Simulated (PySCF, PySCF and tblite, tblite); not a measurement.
# C8H15+: a path driven as a shift of bonds, and NMR exchange

Aim: the barrier and rate of a shift of bonds in C8H15+ (`[CH+]1CCCCCCC1`), and what it does to NMR lines.

Programs: PySCF 2.14.0 with density-fitted response routines of our own, and tblite 0.8.0. All values are computed, except where a source is named. Atoms count from 0 throughout.

## (1) The molecule as given

23 atoms, charge 1, multiplicity 1; geometry from: force field or distance geometry start.

Bonds of the start (Å): C0–C1 1.48, C0–C7 1.50, C0–H8 1.08, C1–C2 1.53, C1–H10 1.09, C1–H9 1.11, C2–C3 1.54, C2–H11 1.09, C2–H12 1.11, C3–C4 1.52, C3–H13 1.10, C3–H14 1.09, C4–C5 1.53, C4–H15 1.09, C4–H16 1.10, C5–C6 1.54, C5–H17 1.10, C5–H18 1.09, C6–C7 1.54, C6–H19 1.10, C6–H20 1.09, C7–H21 1.09, C7–H22 1.10.

## (2) GFN2-xTB relaxation, start minimum

The job: settings as JSON, then the geometry in Å.

```
{"job": {"xc": "GFN2-xTB", "basis": "xTB", "kind": "relax"}, "charge": 1, "multiplicity": 1}
C      1.418800     0.960400    -0.117800
C      1.877300    -0.433200     0.084800
C      0.825100    -1.443300     0.542100
C     -0.258500    -1.750700    -0.512400
C     -1.083000    -0.591200    -1.043900
C     -1.703100     0.322000     0.010700
C     -0.989300     1.676100     0.176700
C      0.418500     1.615600     0.789000
H      1.876800     1.555000    -0.897600
H      2.674800    -0.415200     0.851900
H      2.340500    -0.795900    -0.835900
H      1.321600    -2.384600     0.784400
H      0.340800    -1.115300     1.484100
H     -0.943800    -2.487200    -0.061000
H      0.209200    -2.263300    -1.350000
H     -0.498200    -0.011700    -1.763300
H     -1.900600    -1.026600    -1.631500
H     -1.782900    -0.194400     0.978800
H     -2.728200     0.548000    -0.291700
H     -1.605100     2.297600     0.843900
H     -0.960400     2.196900    -0.782700
H      0.751900     2.639100     0.974900
H      0.393300     1.129000     1.776500
```

Command:

```console
OMP_NUM_THREADS=1 python ens_run.py task.json out
```

This one command runs the whole study; its stages follow in the order run.

Standard output:

```text
step      E/eV     max force
  0    -661.30098    1.916
  1    -661.41573    0.742
  2    -661.44635    0.543
  3    -661.47382    0.472
  4    -661.49109    0.493
  5    -661.50393    0.289
  6    -661.51171    0.287
  7    -661.51914    0.236
  8    -661.52786    0.337
  9    -661.53706    0.269
 10    -661.54641    0.260
 11    -661.55773    0.283
 12    -661.57395    0.434
 13    -661.59814    0.592
 14    -661.63021    0.583
 15    -661.66538    0.649
 16    -661.70534    0.754
 17    -661.74066    0.690
 18    -661.78659    0.566
 19    -661.77928    0.923
 20    -661.86276    0.768
 21    -661.90795    0.590
 22    -661.88299    2.833
 23    -662.01170    0.487
 24    -662.04900    0.431
 25    -662.08012    1.168
 26    -662.10987    0.250
 27    -662.12488    0.216
 28    -662.15296    0.233
 29    -662.15982    0.223
 30    -662.17510    0.174
 31    -662.18095    0.197
 32    -662.18647    0.180
 33    -662.19103    0.131
 34    -662.19613    0.127
 35    -662.19998    0.123
 36    -662.20304    0.132
 37    -662.20595    0.120
 38    -662.20903    0.121
 39    -662.21181    0.125
 40    -662.21399    0.114
 41    -662.21546    0.085
 42    -662.21646    0.057
 43    -662.21720    0.053
 44    -662.21782    0.053
 45    -662.21838    0.046
 46    -662.21879    0.032
 47    -662.21904    0.034
 48    -662.21922    0.035
 49    -662.21944    0.030
 50    -662.21971    0.033
 51    -662.22000    0.048
 52    -662.22028    0.056
 53    -662.22055    0.047
 54    -662.22083    0.039
 55    -662.22112    0.033
 56    -662.22142    0.054
 57    -662.22177    0.064
 58    -662.22212    0.051
 59    -662.22238    0.028
 60    -662.22254    0.022
 61    -662.22263    0.025
 62    -662.22271    0.022
 63    -662.22280    0.018
 64    -662.22290    0.019
 65    -662.22299    0.025
 66    -662.22309    0.026
 67    -662.22318    0.021
 68    -662.22326    0.018
 69    -662.22331    0.017
 70    -662.22336    0.015
 71    -662.22341    0.018
 72    -662.22345    0.015
 73    -662.22348    0.012
 74    -662.22349    0.011
 75    -662.22351    0.010
 76    -662.22352    0.008
 77    -662.22353    0.007
 78    -662.22354    0.007
 79    -662.22355    0.006
 80    -662.22355    0.005
 81    -662.22356    0.005
 82    -662.22356    0.005
 83    -662.22357    0.005
 84    -662.22357    0.005
 85    -662.22358    0.005
 86    -662.22358    0.004
 87    -662.22358    0.005
 88    -662.22359    0.004
 89    -662.22359    0.004
 90    -662.22359    0.003
 91    -662.22359    0.003
```

Gain 0.923 eV; displacement 0.36 Å root mean square.

## (3) Relaxed scan, to the middle

The job: settings as JSON, then the geometry in Å.

```
{"job": {"xc": "GFN2-xTB", "basis": "xTB", "coordinate": [["d", [9, 1], 1], ["d", [9, 0], -1]], "kind": "drive"}, "charge": 1, "multiplicity": 1}
C      1.060653     0.723852    -0.409414
C      1.790208    -0.499363     0.049247
C      0.798547    -1.537169     0.590332
C     -0.277546    -1.774275    -0.477040
C     -0.878782    -0.472440    -0.904522
C     -1.697789     0.306504     0.085413
C     -1.123317     1.720227     0.247214
C      0.360301     1.575198     0.611399
H      1.554533     1.285510    -1.202593
H      2.488417    -0.228438     0.844321
H      2.368941    -0.929562    -0.769756
H      1.315336    -2.467998     0.814835
H      0.344301    -1.181309     1.514213
H     -1.057969    -2.413265    -0.057888
H      0.155433    -2.295581    -1.332344
H      0.125097     0.230332    -1.043549
H     -1.266625    -0.455845    -1.923254
H     -1.706062    -0.189165     1.056583
H     -2.726954     0.386325    -0.268321
H     -1.656149     2.260943     1.026947
H     -1.229971     2.279217    -0.683839
H      0.811918     2.568180     0.636511
H      0.442726     1.135107     1.605582
```

Standard output:

```text
point  coordinate     E/eV
  0     -0.904     -662.16794
  1     -0.767     -662.00295
  2     -0.621     -661.73360
  3     -0.451     -661.36342
  4     -0.192     -661.12835
  5     -0.003     -661.08882
```

The highest point is number 5, 24.9 kcal/mol above the first.

## (4) Relaxed scan, from the middle, back

The job: settings as JSON, then the geometry in Å.

```
{"job": {"xc": "GFN2-xTB", "basis": "xTB", "coordinate": [["d", [9, 1], 1], ["d", [9, 0], -1]], "kind": "drive"}, "charge": 1, "multiplicity": 1}
C      1.463234     0.915906     0.001305
C      1.666803    -0.474702    -0.125198
C      0.810719    -1.484802     0.527539
C     -0.316953    -1.824918    -0.482161
C     -1.064153    -0.616544    -1.044674
C     -1.653808     0.337508     0.003594
C     -0.905672     1.660313     0.157956
C      0.456508     1.550570     0.887901
H      1.923427     1.574471    -0.731823
H      2.404443     0.278450     0.618911
H      2.284474    -0.838544    -0.942339
H      1.361819    -2.400246     0.738826
H      0.366225    -1.117100     1.449984
H     -1.017660    -2.475333     0.042016
H      0.103140    -2.392821    -1.313195
H     -0.422073    -0.055072    -1.725717
H     -1.875408    -1.019819    -1.651922
H     -1.735608    -0.162374     0.969261
H     -2.670138     0.594815    -0.296527
H     -1.521566     2.339655     0.747410
H     -0.757835     2.116519    -0.821145
H      0.781663     2.559748     1.144640
H      0.305533     0.987201     1.808351
```

Standard output:

```text
point  coordinate     E/eV
  0     -0.146     -661.11258
  1     -0.287     -661.17265
  2     -0.499     -661.46506
  3     -0.621     -661.73146
  4     -0.732     -661.94573
  5     -0.836     -662.09825
  6     -0.936     -662.19113
  7     -1.033     -662.22279
```

## (5) Relaxed scan, from the middle, on

job is that of step 4.

Standard output:

```text
point  coordinate     E/eV
  0      0.134     -661.09423
  1      0.273     -661.13214
  2      0.410     -661.19150
  3      0.542     -661.26281
  4      0.667     -661.32868
  5      0.788     -661.37494
  6      0.902     -661.38975
  7      1.011     -661.37532
```

## (6) Nudged elastic band, leg 1

The job: settings as JSON, then the geometry in Å.

```
{"job": {"xc": "GFN2-xTB", "basis": "xTB", "kind": "neb"}, "charge": 1, "multiplicity": 1}
C      1.062802     0.717703    -0.416173
C      1.785193    -0.511221     0.038447
C      0.788599    -1.542544     0.582990
C     -0.294926    -1.769983    -0.478868
C     -0.888523    -0.463305    -0.901930
C     -1.695874     0.321853     0.092520
C     -1.109853     1.731296     0.250013
C      0.373946     1.574050     0.608267
H      1.557386     1.275819    -1.211432
H      2.488915    -0.245706     0.830485
H      2.357321    -0.944860    -0.783356
H      1.299823    -2.477531     0.802910
H      0.341802    -1.185469     1.509985
H     -1.077652    -2.403882    -0.056348
H      0.129680    -2.293085    -1.337185
H      0.120196     0.231671    -1.046089
H     -1.282014    -0.443149    -1.918395
H     -1.701972    -0.172701     1.064227
H     -2.726442     0.408982    -0.255124
H     -1.634834     2.277648     1.031131
H     -1.215773     2.290065    -0.681255
H      0.834135     2.563125     0.632514
H      0.456318     1.132477     1.601833
```

Standard output:

```text
image   E - E0 / eV
  0       0.0000
  1       0.0529
  2       0.4263
  3       0.6793
  4       1.1388
  5       0.8587
  6       0.8269
```

The highest point is number 4, 26.3 kcal/mol above the first.

## (7) Saddle search, leg 1

The job: settings as JSON, then the geometry in Å.

```
{"job": {"xc": "GFN2-xTB", "basis": "xTB", "kind": "saddle"}, "charge": 1, "multiplicity": 1}
C      1.475221     0.905452    -0.000885
C      1.663034    -0.488026    -0.122092
C      0.805251    -1.492900     0.531505
C     -0.332935    -1.825148    -0.474800
C     -1.065471    -0.614156    -1.048045
C     -1.650276     0.341293     0.001283
C     -0.896096     1.659751     0.163263
C      0.468000     1.547157     0.885561
H      1.914610     1.557121    -0.753343
H      2.418463     0.310521     0.610952
H      2.298563    -0.858109    -0.922311
H      1.346848    -2.416226     0.733885
H      0.361336    -1.129498     1.456028
H     -1.041966    -2.453904     0.064324
H      0.071496    -2.414697    -1.297767
H     -0.415865    -0.061798    -1.728924
H     -1.878908    -1.012146    -1.656488
H     -1.735399    -0.164726     0.963744
H     -2.664582     0.606562    -0.298177
H     -1.509707     2.335841     0.758689
H     -0.751774     2.121836    -0.813789
H      0.794620     2.557201     1.137284
H      0.325537     0.988600     1.810103
```

Standard output:

```text
step      E/eV     max force
  0    -661.08480   0.0597
  1    -661.08825   0.0130
  2    -661.08826   0.0010
lowest wavenumbers (cm-1): -639.3 147.1 166.7 232.5 249.8 286.9
```

Point group C1; 1 imaginary mode, 639i cm⁻¹, carried by H9, C0, C1. Steps downhill from it reached both ends.

## (8) Shieldings, start: revPBE/pcSseg-1

The job: settings as JSON, then the geometry in Å.

```
{"job": {"kind": "nmr", "xc": "revPBE", "basis": "pcSseg-1", "pop": false}, "charge": 1, "multiplicity": 1}
C      1.060653     0.723852    -0.409414
C      1.790208    -0.499363     0.049247
C      0.798547    -1.537169     0.590332
C     -0.277546    -1.774275    -0.477040
C     -0.878782    -0.472440    -0.904522
C     -1.697789     0.306504     0.085413
C     -1.123317     1.720227     0.247214
C      0.360301     1.575198     0.611399
H      1.554533     1.285510    -1.202593
H      2.488417    -0.228438     0.844321
H      2.368941    -0.929562    -0.769756
H      1.315336    -2.467998     0.814835
H      0.344301    -1.181309     1.514213
H     -1.057969    -2.413265    -0.057888
H      0.155433    -2.295581    -1.332344
H      0.125097     0.230332    -1.043549
H     -1.266625    -0.455845    -1.923254
H     -1.706062    -0.189165     1.056583
H     -2.726954     0.386325    -0.268321
H     -1.656149     2.260943     1.026947
H     -1.229971     2.279217    -0.683839
H      0.811918     2.568180     0.636511
H      0.442726     1.135107     1.605582
```

Standard output:

```text
coarse grid: 17992 points
cycle   1  E = -313.3169023096  dE =  8.649e-01  |g| = 5.241e-01  |ddm| = 4.173e+00
cycle   2  E = -313.1926736005  dE =  1.242e-01  |g| = 8.599e-01  |ddm| = 1.252e+00
cycle   3  E = -313.3858902328  dE = -1.932e-01  |g| = 1.338e-01  |ddm| = 8.359e-01
cycle   4  E = -313.3900948898  dE = -4.205e-03  |g| = 4.147e-02  |ddm| = 1.431e-01
cycle   5  E = -313.3905018273  dE = -4.069e-04  |g| = 1.133e-02  |ddm| = 5.136e-02
cycle   6  E = -313.3905317770  dE = -2.995e-05  |g| = 2.502e-03  |ddm| = 1.471e-02
cycle   7  E = -313.3905332592  dE = -1.482e-06  |g| = 8.646e-04  |ddm| = 3.236e-03
final grid: 170248 points
cycle   8  E = -313.4470630582  dE = -1.587e-04  |g| = 1.511e-02  |ddm| = 7.494e-02
cycle   9  E = -313.4469842878  dE =  7.877e-05  |g| = 2.321e-02  |ddm| = 3.213e-02
cycle  10  E = -313.4471229573  dE = -1.387e-04  |g| = 1.800e-03  |ddm| = 2.045e-02
cycle  11  E = -313.4471236736  dE = -7.164e-07  |g| = 4.810e-04  |ddm| = 2.680e-03
cycle  12  E = -313.4471237199  dE = -4.630e-08  |g| = 2.384e-04  |ddm| = 5.890e-04
cycle  13  E = -313.4471237341  dE = -1.418e-08  |g| = 7.553e-05  |ddm| = 2.641e-04
cycle  14  E = -313.4471237356  dE = -1.455e-09  |g| = 1.800e-05  |ddm| = 7.519e-05
cycle  15  E = -313.4471237357  dE = -8.026e-11  |g| = 3.695e-06  |ddm| = 2.144e-05
converged SCF energy = -313.4471237357

GIAO shielding tensors (ppm)
atom      isotropic    diamagn.    paramagn.     s11        s22        s33       span
  0 C        9.265     257.008    -247.743   -123.917      0.425    151.289    275.206
  1 C      143.600     249.982    -106.382    122.709    152.424    155.667     32.958
  2 C      129.683     251.735    -122.052     68.600    147.562    172.887    104.286
  3 C      143.600     249.976    -106.376    122.737    152.432    155.633     32.896
  4 C        9.262     257.015    -247.754   -123.949      0.413    151.322    275.271
  5 C      142.630     250.501    -107.871    122.465    142.332    163.093     40.628
  6 C      114.900     250.981    -136.080     33.291    154.120    157.290    123.999
  7 C      142.652     250.494    -107.842    122.491    142.297    163.168     40.677
  8 H       23.175      31.289      -8.114     19.990     23.858     25.676      5.686
  9 H       29.151      28.930       0.221     25.125     26.168     36.160     11.035
 10 H       29.836      29.842      -0.005     24.389     27.210     37.911     13.522
 11 H       28.300      28.705      -0.406     22.798     26.381     35.719     12.921
 12 H       28.589      32.535      -3.946     26.414     26.579     32.772      6.358
 13 H       29.154      28.937       0.216     25.125     26.178     36.158     11.033
 14 H       29.834      29.841      -0.007     24.384     27.209     37.911     13.527
 15 H       43.510      36.318       7.192     37.975     43.604     48.951     10.976
 16 H       23.175      31.291      -8.117     19.989     23.857     25.679      5.689
 17 H       29.866      32.077      -2.211     25.461     29.645     34.492      9.031
 18 H       28.900      28.768       0.132     24.498     26.159     36.043     11.545
 19 H       28.324      28.470      -0.146     22.421     26.259     36.291     13.869
 20 H       28.679      30.478      -1.799     23.826     27.865     34.347     10.521
 21 H       28.903      28.765       0.138     24.499     26.160     36.049     11.550
 22 H       29.865      32.075      -2.210     25.460     29.646     34.489      9.029
```

It took 53 s on 1 thread of Arm Neoverse V2, shared host; peak memory 0.82 GiB.

Key values: HOMO -12.36 eV, LUMO -8.14 eV.

## (9) Shieldings, saddle of leg 1: revPBE/pcSseg-1

The job: settings as JSON, then the geometry in Å.

```
{"job": {"kind": "nmr", "xc": "revPBE", "basis": "pcSseg-1", "pop": false}, "charge": 1, "multiplicity": 1}
C      1.480218     0.908635     0.010702
C      1.663967    -0.482962    -0.131255
C      0.809598    -1.488703     0.524644
C     -0.328267    -1.827785    -0.475917
C     -1.080864    -0.623480    -1.040299
C     -1.653714     0.346335     0.002715
C     -0.888640     1.660576     0.151965
C      0.465915     1.543427     0.892012
H      1.940972     1.568081    -0.721120
H      2.409712     0.290299     0.625810
H      2.287584    -0.846098    -0.944248
H      1.357633    -2.407398     0.732517
H      0.371048    -1.117603     1.448636
H     -1.024505    -2.473752     0.059223
H      0.083404    -2.401395    -1.306859
H     -0.449515    -0.073965    -1.740639
H     -1.904206    -1.034234    -1.626340
H     -1.744071    -0.147918     0.970664
H     -2.665482     0.618275    -0.300435
H     -1.500544     2.351368     0.732274
H     -0.730305     2.108562    -0.829537
H      0.792630     2.550076     1.154637
H      0.307431     0.979659     1.810850
```

Standard output:

```text
coarse grid: 17992 points
cycle   1  E = -313.2727557869  dE =  8.638e-01  |g| = 5.738e-01  |ddm| = 4.182e+00
cycle   2  E = -312.9900142948  dE =  2.827e-01  |g| = 1.129e+00  |ddm| = 2.150e+00
cycle   3  E = -313.3612726982  dE = -3.713e-01  |g| = 1.704e-01  |ddm| = 1.643e+00
cycle   4  E = -313.3685165102  dE = -7.244e-03  |g| = 5.759e-02  |ddm| = 2.168e-01
cycle   5  E = -313.3692741006  dE = -7.576e-04  |g| = 1.970e-02  |ddm| = 7.566e-02
cycle   6  E = -313.3693636480  dE = -8.955e-05  |g| = 4.159e-03  |ddm| = 2.504e-02
cycle   7  E = -313.3693674113  dE = -3.763e-06  |g| = 1.669e-03  |ddm| = 4.620e-03
final grid: 170248 points
cycle   8  E = -313.4259738468  dE = -1.472e-04  |g| = 1.628e-02  |ddm| = 6.107e-02
cycle   9  E = -313.4258735552  dE =  1.003e-04  |g| = 2.558e-02  |ddm| = 3.573e-02
cycle  10  E = -313.4260425179  dE = -1.690e-04  |g| = 2.437e-03  |ddm| = 2.332e-02
cycle  11  E = -313.4260439272  dE = -1.409e-06  |g| = 7.416e-04  |ddm| = 3.353e-03
cycle  12  E = -313.4260440664  dE = -1.392e-07  |g| = 1.945e-04  |ddm| = 9.094e-04
cycle  13  E = -313.4260440753  dE = -8.938e-09  |g| = 6.124e-05  |ddm| = 2.199e-04
cycle  14  E = -313.4260440763  dE = -9.472e-10  |g| = 1.921e-05  |ddm| = 8.631e-05
converged SCF energy = -313.4260440763

GIAO shielding tensors (ppm)
atom      isotropic    diamagn.    paramagn.     s11        s22        s33       span
  0 C       19.740     258.912    -239.172    -83.863     -5.076    148.158    232.021
  1 C        4.108     259.946    -255.838   -111.785    -23.404    147.515    259.300
  2 C      145.938     252.835    -106.897    112.046    151.795    173.973     61.927
  3 C      135.468     248.957    -113.490     95.025    151.633    159.746     64.720
  4 C      150.064     250.539    -100.475    137.378    141.913    170.901     33.523
  5 C      148.319     249.074    -100.755    136.552    147.084    161.321     24.770
  6 C      138.412     249.516    -111.104    109.921    142.353    162.963     53.041
  7 C      144.540     251.483    -106.943    117.842    142.092    173.687     55.845
  8 H       23.342      30.331      -6.990     21.748     22.877     25.400      3.653
  9 H       30.740      24.595       6.144     24.423     29.625     38.171     13.749
 10 H       23.332      30.560      -7.228     20.973     23.159     25.863      4.890
 11 H       28.429      28.521      -0.092     24.341     25.787     35.159     10.818
 12 H       28.329      33.091      -4.762     25.702     27.881     31.403      5.701
 13 H       28.629      29.770      -1.141     23.739     27.341     34.807     11.068
 14 H       29.085      30.165      -1.080     23.602     28.011     35.643     12.041
 15 H       30.966      33.688      -2.722     28.980     29.741     34.177      5.197
 16 H       29.241      29.800      -0.559     23.610     28.112     36.001     12.390
 17 H       30.199      32.463      -2.264     27.523     29.447     33.627      6.103
 18 H       29.231      29.615      -0.384     23.295     28.188     36.211     12.916
 19 H       28.915      29.136      -0.221     23.113     27.713     35.918     12.804
 20 H       29.664      31.352      -1.688     25.414     28.895     34.683      9.269
 21 H       28.430      28.464      -0.034     23.863     26.343     35.084     11.221
 22 H       28.884      32.087      -3.203     25.827     28.146     32.679      6.853
```

Run time: 50 s. Hardware: 1 thread of Arm Neoverse V2, shared host; peak memory 0.75 GiB.

This run: HOMO -11.72 eV, LUMO -7.95 eV.

[end of part 1 of 2]
